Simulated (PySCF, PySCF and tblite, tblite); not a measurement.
# C₅H₁₀OSi: a path driven as ring inversion, and NMR exchange, part 3 of 3

PySCF and tblite. Atoms count from 0. Earlier steps stand in the parts before.

### 17 Single-point energy, saddle of leg 3: B3LYP/pcSseg-1

What the job is given:

```
{"job": {"kind": "sp", "xc": "B3LYP", "basis": "pcSseg-1", "grid": 0, "pop": false}, "charge": 0, "multiplicity": 1}
O     -1.777560     2.108269    -0.688524
C     -1.097517     1.211067    -0.253599
C      0.342319     1.428547     0.144145
C      1.278364     0.443419    -0.563495
C      1.308963    -0.909722     0.142794
Si    -0.453682    -1.532946     0.512174
C     -1.650860    -0.186728    -0.099113
H      0.607523     2.458791    -0.102720
H      0.429710     1.299017     1.225957
H      2.285018     0.868103    -0.592407
H      0.949697     0.318353    -1.597826
H      1.868407    -0.806253     1.074154
H      1.862519    -1.623707    -0.467218
H     -0.734518    -2.786741    -0.195473
H     -0.625661    -1.726494     1.958245
H     -2.511035    -0.105387     0.569094
H     -2.081686    -0.457587    -1.066189
```

Log:

```text
final grid: 14344 points
cycle   1  E = -561.0274322986  dE =  8.198e-01  |g| = 8.991e-01  |ddm| = 3.684e+00
cycle   2  E = -560.5285414465  dE =  4.989e-01  |g| = 1.815e+00  |ddm| = 2.918e+00
cycle   3  E = -561.1775308419  dE = -6.490e-01  |g| = 2.668e-01  |ddm| = 2.382e+00
cycle   4  E = -561.1926863711  dE = -1.516e-02  |g| = 8.294e-02  |ddm| = 2.777e-01
cycle   5  E = -561.1943032915  dE = -1.617e-03  |g| = 1.448e-02  |ddm| = 8.437e-02
cycle   6  E = -561.1943478748  dE = -4.458e-05  |g| = 5.423e-03  |ddm| = 1.686e-02
cycle   7  E = -561.1943544765  dE = -6.602e-06  |g| = 1.289e-03  |ddm| = 5.625e-03
cycle   8  E = -561.1943548310  dE = -3.545e-07  |g| = 3.165e-04  |ddm| = 1.621e-03
cycle   9  E = -561.1943548507  dE = -1.971e-08  |g| = 1.021e-04  |ddm| = 4.213e-04
cycle  10  E = -561.1943548531  dE = -2.409e-09  |g| = 2.219e-05  |ddm| = 1.093e-04
cycle  11  E = -561.1943548532  dE = -1.195e-10  |g| = 6.810e-06  |ddm| = 3.158e-05
converged SCF energy = -561.1943548532
```

It took 4.1 s on 1 thread of Intel Xeon Platinum 8559C, shared host; peak memory 0.54 GiB.

Key values: HOMO -6.80 eV, LUMO -0.65 eV; dipole 2.81 D.

The input is unsound on purpose (integration grid far too coarse), so these values are not to be used.

**Single-point energy, saddle of leg 1: B3LYP/pcSseg-1**

What the job is given:

```
{"job": {"kind": "sp", "xc": "B3LYP", "basis": "pcSseg-1", "grid": 0, "pop": false}, "charge": 0, "multiplicity": 1}
O     -0.957371     2.105044     1.123592
C     -0.847470     1.243521     0.285722
C      0.269761     1.227386    -0.731632
C      1.465865     0.491881    -0.107336
C      1.162898    -0.949206     0.343322
Si    -0.636800    -1.527450     0.093429
C     -1.729382     0.039550     0.207359
H     -0.047390     0.718713    -1.642714
H      0.570752     2.249055    -0.969241
H      1.802368     1.077912     0.750232
H      2.278160     0.489947    -0.837125
H      1.401016    -1.042294     1.403979
H      1.835002    -1.638794    -0.167873
H     -0.807961    -2.137099    -1.233587
H     -1.017675    -2.489233     1.130660
H     -2.415964     0.025077     1.052570
H     -2.325809     0.115989    -0.701355
```

Log:

```text
final grid: 14344 points
cycle   1  E = -561.0289938359  dE =  8.221e-01  |g| = 8.916e-01  |ddm| = 3.695e+00
cycle   2  E = -560.5269836240  dE =  5.020e-01  |g| = 1.808e+00  |ddm| = 3.062e+00
cycle   3  E = -561.1768986371  dE = -6.499e-01  |g| = 2.637e-01  |ddm| = 2.516e+00
cycle   4  E = -561.1916079689  dE = -1.471e-02  |g| = 8.366e-02  |ddm| = 2.742e-01
cycle   5  E = -561.1932416301  dE = -1.634e-03  |g| = 1.549e-02  |ddm| = 8.353e-02
cycle   6  E = -561.1932931929  dE = -5.156e-05  |g| = 5.706e-03  |ddm| = 1.974e-02
cycle   7  E = -561.1933004191  dE = -7.226e-06  |g| = 1.343e-03  |ddm| = 5.327e-03
cycle   8  E = -561.1933007983  dE = -3.793e-07  |g| = 3.681e-04  |ddm| = 1.647e-03
cycle   9  E = -561.1933008275  dE = -2.917e-08  |g| = 9.762e-05  |ddm| = 5.256e-04
cycle  10  E = -561.1933008296  dE = -2.121e-09  |g| = 2.692e-05  |ddm| = 1.058e-04
cycle  11  E = -561.1933008298  dE = -1.691e-10  |g| = 7.433e-06  |ddm| = 3.442e-05
converged SCF energy = -561.1933008298
```

Wall time 4 s (1 thread of Intel Xeon Platinum 8559C, shared host); peak memory 0.6 GiB.

In short: HOMO -6.76 eV, LUMO -0.60 eV; dipole 2.85 D.

The input is unsound on purpose (integration grid far too coarse), so these values are not to be used.

### 18 Single-point energy, minimum 1: B3LYP/pcSseg-1

What the job is given:

```
{"job": {"kind": "sp", "xc": "B3LYP", "basis": "pcSseg-1", "grid": 0, "pop": false}, "charge": 0, "multiplicity": 1}
O     -0.880902     1.965627     1.295370
C     -0.810365     1.191818     0.372789
C      0.260109     1.267632    -0.693420
C      1.472067     0.411114    -0.274435
C      1.093824    -0.857967     0.500262
Si    -0.608453    -1.545532     0.009008
C     -1.712548     0.008546     0.205391
H     -0.144873     0.891404    -1.633727
H      0.578916     2.301805    -0.829934
H      2.136671     1.018148     0.343567
H      2.022399     0.139744    -1.177556
H      1.043867    -0.614407     1.564484
H      1.889607    -1.594522     0.393050
H     -0.629709    -2.018045    -1.381615
H     -1.039788    -2.613909     0.912080
H     -2.396821    -0.058604     1.050022
H     -2.308576     0.150159    -0.695000
```

Log:

```text
final grid: 14344 points
cycle   1  E = -561.0291191002  dE =  8.251e-01  |g| = 8.920e-01  |ddm| = 3.702e+00
cycle   2  E = -560.5269395179  dE =  5.022e-01  |g| = 1.807e+00  |ddm| = 3.100e+00
cycle   3  E = -561.1774981590  dE = -6.506e-01  |g| = 2.633e-01  |ddm| = 2.553e+00
cycle   4  E = -561.1920776945  dE = -1.458e-02  |g| = 8.557e-02  |ddm| = 2.780e-01
cycle   5  E = -561.1937827109  dE = -1.705e-03  |g| = 1.592e-02  |ddm| = 8.617e-02
cycle   6  E = -561.1938381348  dE = -5.542e-05  |g| = 5.719e-03  |ddm| = 2.070e-02
cycle   7  E = -561.1938452404  dE = -7.106e-06  |g| = 1.385e-03  |ddm| = 5.050e-03
cycle   8  E = -561.1938456443  dE = -4.039e-07  |g| = 3.728e-04  |ddm| = 1.679e-03
cycle   9  E = -561.1938456741  dE = -2.985e-08  |g| = 1.014e-04  |ddm| = 5.553e-04
cycle  10  E = -561.1938456765  dE = -2.313e-09  |g| = 2.677e-05  |ddm| = 1.050e-04
cycle  11  E = -561.1938456766  dE = -1.673e-10  |g| = 7.356e-06  |ddm| = 3.467e-05
converged SCF energy = -561.1938456766
```

It took 4.1 s on 1 thread of Intel Xeon Platinum 8559C, shared host; peak memory 0.6 GiB.

Key values: HOMO -6.75 eV, LUMO -0.60 eV; dipole 2.85 D.

The input is unsound on purpose (integration grid far too coarse), so these values are not to be used.

**Single-point energy, saddle of leg 2: B3LYP/pcSseg-1**

What the job is given:

```
{"job": {"kind": "sp", "xc": "B3LYP", "basis": "pcSseg-1", "grid": 0, "pop": false}, "charge": 0, "multiplicity": 1}
O     -0.982869     1.786817     1.427534
C     -0.838286     1.134376     0.422441
C      0.289730     1.382511    -0.559274
C      1.432065     0.347852    -0.410975
C      1.100965    -0.820396     0.522075
Si    -0.590181    -1.586377     0.121306
C     -1.705527    -0.027340     0.061878
H     -0.118781     1.334964    -1.569570
H      0.677917     2.388016    -0.391829
H      2.322097     0.854675    -0.032219
H      1.682240    -0.047326    -1.397508
H      1.077765    -0.452272     1.550471
H      1.910809    -1.548516     0.470945
H     -0.587802    -2.245286    -1.190756
H     -1.028048    -2.512305     1.166562
H     -2.543766    -0.094231     0.752810
H     -2.098327     0.104838    -0.943892
```

Log:

```text
final grid: 14344 points
cycle   1  E = -561.0285282057  dE =  8.183e-01  |g| = 8.936e-01  |ddm| = 3.711e+00
cycle   2  E = -560.5371123767  dE =  4.914e-01  |g| = 1.795e+00  |ddm| = 3.119e+00
cycle   3  E = -561.1777212131  dE = -6.406e-01  |g| = 2.615e-01  |ddm| = 2.560e+00
cycle   4  E = -561.1921306802  dE = -1.441e-02  |g| = 8.403e-02  |ddm| = 2.736e-01
cycle   5  E = -561.1937777692  dE = -1.647e-03  |g| = 1.555e-02  |ddm| = 8.251e-02
cycle   6  E = -561.1938302849  dE = -5.252e-05  |g| = 5.511e-03  |ddm| = 1.948e-02
cycle   7  E = -561.1938369057  dE = -6.621e-06  |g| = 1.349e-03  |ddm| = 4.959e-03
cycle   8  E = -561.1938372888  dE = -3.831e-07  |g| = 3.614e-04  |ddm| = 1.605e-03
cycle   9  E = -561.1938373168  dE = -2.790e-08  |g| = 9.782e-05  |ddm| = 5.324e-04
cycle  10  E = -561.1938373189  dE = -2.131e-09  |g| = 2.592e-05  |ddm| = 1.010e-04
cycle  11  E = -561.1938373190  dE = -1.521e-10  |g| = 7.510e-06  |ddm| = 3.305e-05
converged SCF energy = -561.1938373190
```

Wall time 4.2 s (1 thread of Intel Xeon Platinum 8559C, shared host); peak memory 0.6 GiB.

In short: HOMO -6.74 eV, LUMO -0.64 eV; dipole 2.94 D.

The input is unsound on purpose (integration grid far too coarse), so these values are not to be used.

### 19 Single-point energy, minimum 2: B3LYP/pcSseg-1

What the job is given:

```
{"job": {"kind": "sp", "xc": "B3LYP", "basis": "pcSseg-1", "grid": 0, "pop": false}, "charge": 0, "multiplicity": 1}
O     -1.638431     1.789068     1.106614
C     -1.037486     1.119960     0.298243
C      0.368835     1.489137    -0.136380
C      1.230116     0.330627    -0.634300
C      1.208184    -0.850514     0.339465
Si    -0.556703    -1.560195     0.459855
C     -1.588039    -0.131331    -0.289821
H      0.273921     2.244543    -0.922740
H      0.849729     1.979563     0.714122
H      2.254836     0.692163    -0.757536
H      0.887513    -0.000068    -1.617217
H      1.552723    -0.506642     1.316147
H      1.922392    -1.604311     0.007903
H     -0.733026    -2.746821    -0.384743
H     -0.950079    -1.829381     1.842486
H     -2.647400    -0.218266    -0.059780
H     -1.457893    -0.131449    -1.370114
```

Log:

```text
final grid: 14344 points
cycle   1  E = -561.0297115442  dE =  8.342e-01  |g| = 9.033e-01  |ddm| = 3.706e+00
cycle   2  E = -560.5223755751  dE =  5.073e-01  |g| = 1.818e+00  |ddm| = 3.263e+00
cycle   3  E = -561.1818510507  dE = -6.595e-01  |g| = 2.706e-01  |ddm| = 2.695e+00
cycle   4  E = -561.1973509227  dE = -1.550e-02  |g| = 8.457e-02  |ddm| = 2.842e-01
cycle   5  E = -561.1990380651  dE = -1.687e-03  |g| = 1.456e-02  |ddm| = 8.461e-02
cycle   6  E = -561.1990830844  dE = -4.502e-05  |g| = 5.296e-03  |ddm| = 1.726e-02
cycle   7  E = -561.1990892903  dE = -6.206e-06  |g| = 1.308e-03  |ddm| = 5.419e-03
cycle   8  E = -561.1990896552  dE = -3.650e-07  |g| = 3.430e-04  |ddm| = 1.602e-03
cycle   9  E = -561.1990896798  dE = -2.460e-08  |g| = 9.517e-05  |ddm| = 4.953e-04
cycle  10  E = -561.1990896819  dE = -2.027e-09  |g| = 2.545e-05  |ddm| = 1.029e-04
cycle  11  E = -561.1990896820  dE = -1.401e-10  |g| = 8.083e-06  |ddm| = 3.351e-05
converged SCF energy = -561.1990896820
```

Wall time 4.3 s (1 thread of Intel Xeon Platinum 8559C, shared host); peak memory 0.56 GiB.

In short: HOMO -6.71 eV, LUMO -0.64 eV; dipole 3.29 D.

The input is unsound on purpose (integration grid far too coarse), so these values are not to be used.

### 20 Second level: B3LYP/pcSseg-1 + D3(BJ)

What the job is given:

```
{"job": {"smiles": "O=C1CCC[SiH2]C1", "charge": 0, "mult": 1, "motion": "ring", "what": "6-membered ring", "atoms": [1, 2, 3, 4, 5, 6], "ring": [1, 2, 3, 4, 5, 6], "study": "path", "level": {"kind": "nmr", "xc": "B3LYP", "basis": "pcSseg-1", "bad": "integration grid far too coarse", "grid": 0}, "fields": [60, 80, 300], "first": 3, "seed": 31, "kind": "pathvar"}, "charge": 0, "multiplicity": 1}
O     -1.291093     2.009477     1.035949
C     -0.940242     1.218280     0.192786
C      0.369650     1.361073    -0.553384
C      1.420363     0.442216     0.085560
C      1.109182    -1.037739    -0.136524
Si    -0.620358    -1.481543     0.521836
C     -1.689588    -0.030725    -0.122437
H      0.243791     1.096499    -1.604467
H      0.704951     2.397189    -0.481893
H      1.466730     0.654262     1.156254
H      2.398670     0.681967    -0.339933
H      1.879670    -1.639330     0.346446
H      1.174048    -1.256087    -1.204966
H     -1.110634    -2.743989    -0.038979
H     -0.637357    -1.513848     1.985893
H     -2.671119    -0.012298     0.346830
H     -1.813663    -0.133371    -1.198882
```

Log:

```text
stationary points (kcal/mol above the start)
  n  kind          group   xTB      DFT    lowest mode
  0  minimum      C1       0.00     0.00      97.0
  1  saddle       C1       4.51     4.91    -101.6
  2  intermediate C1       3.98     4.33      77.7
  3  saddle       C1       4.35     4.42     -87.3
  4  intermediate C1       1.14     1.13      60.9
  5  saddle       C1       4.60     4.42     -97.3
  6  minimum      C1       0.00     0.00      96.9

GFN2-xTB energies: T/K, barrier G, reaction G (kcal/mol), k forward, k back (1/s)
 150.00     4.36     0.00    1.1e+06   1.11e+06
 200.00     4.43     0.00   4.58e+07   4.61e+07
 250.00     4.52     0.00   4.34e+08   4.37e+08
 298.15     4.62     0.00   1.87e+09   1.88e+09
 350.00     4.74     0.00   5.77e+09   5.79e+09
 400.00     4.87     0.00    1.3e+10    1.3e+10
 500.00     5.17     0.00   4.06e+10   4.07e+10

B3LYP/pcSseg-1 + D3(BJ) energies: T/K, barrier G, reaction G (kcal/mol), k forward, k back (1/s)
 150.00     4.76     0.00   5.19e+05   5.22e+05
 200.00     4.83     0.00   2.81e+07   2.82e+07
 250.00     4.92     0.00   3.06e+08   3.07e+08
 298.15     5.02     0.00   1.42e+09   1.43e+09
 350.00     5.14     0.00   4.64e+09   4.65e+09
 400.00     5.27     0.00   1.08e+10   1.09e+10
 500.00     5.57     0.00   3.55e+10   3.55e+10
```

Wall time 2.4 min (1 thread of Intel Xeon Platinum 8559C, shared host); peak memory 0.85 GiB. This counts the runs that the step sums up.

This level is unsound on purpose: integration grid far too coarse. Its values are not to be used.

Barriers by level (kcal/mol; entropies in cal/(mol K)). Zero-point and thermal terms come from xTB in every row. ΔG‡ leaves symmetry out; the rate counts equivalent paths (a factor of 2) and all 3 saddles; effective ΔG‡, where given, is the barrier that would give that rate by Eyring's equation alone:

| level | ΔE‡ | with zero-point | ΔH‡ | ΔS‡ | ΔG‡ (298 K) | ΔE of reaction | k at 298 K (1/s) | effective ΔG‡ |
| --- | --- | --- | --- | --- | --- | --- | --- | --- |
| GFN2-xTB | 4.51 | 4.30 | 3.94 | -2.3 | 4.62 | 0.00 | 1.9e+09 | 4.80 |
| B3LYP/pcSseg-1 + D3(BJ) | 4.91 | 4.70 | 4.34 | -2.3 | 5.02 | 0.00 | 1.4e+09 | 4.97 |

### 21 Results

The summary covers parts 1 to 3.

```
                         quantity                              value
barrier (B3LYP/pcSseg-1 + D3(BJ))   ΔE‡ 5.1, ΔG‡(298 K) 5.2 kcal/mol
               barrier (GFN2-xTB)                   ΔE‡ 4.5 kcal/mol
                    rate at 298 K                        9.9e+08 s⁻¹
                  end of the path  the start, renumbered or mirrored
             coalescence of 1H H9                   108 K at 300 MHz
```

**Reading.** The barrier is 5.1 kcal/mol at the DFT level (xTB: 4.5); with thermal terms and the count of paths the DFT value gives a rate of 9.9e+08 s⁻¹ at 298 K. An error of 1.4 kcal/mol changes that rate tenfold. The 1H lines of H9 and its partners, 167 Hz apart at 300 MHz, merge at 108 K, so by this path alone the exchange at 298 K is fast for them; other paths were not followed.
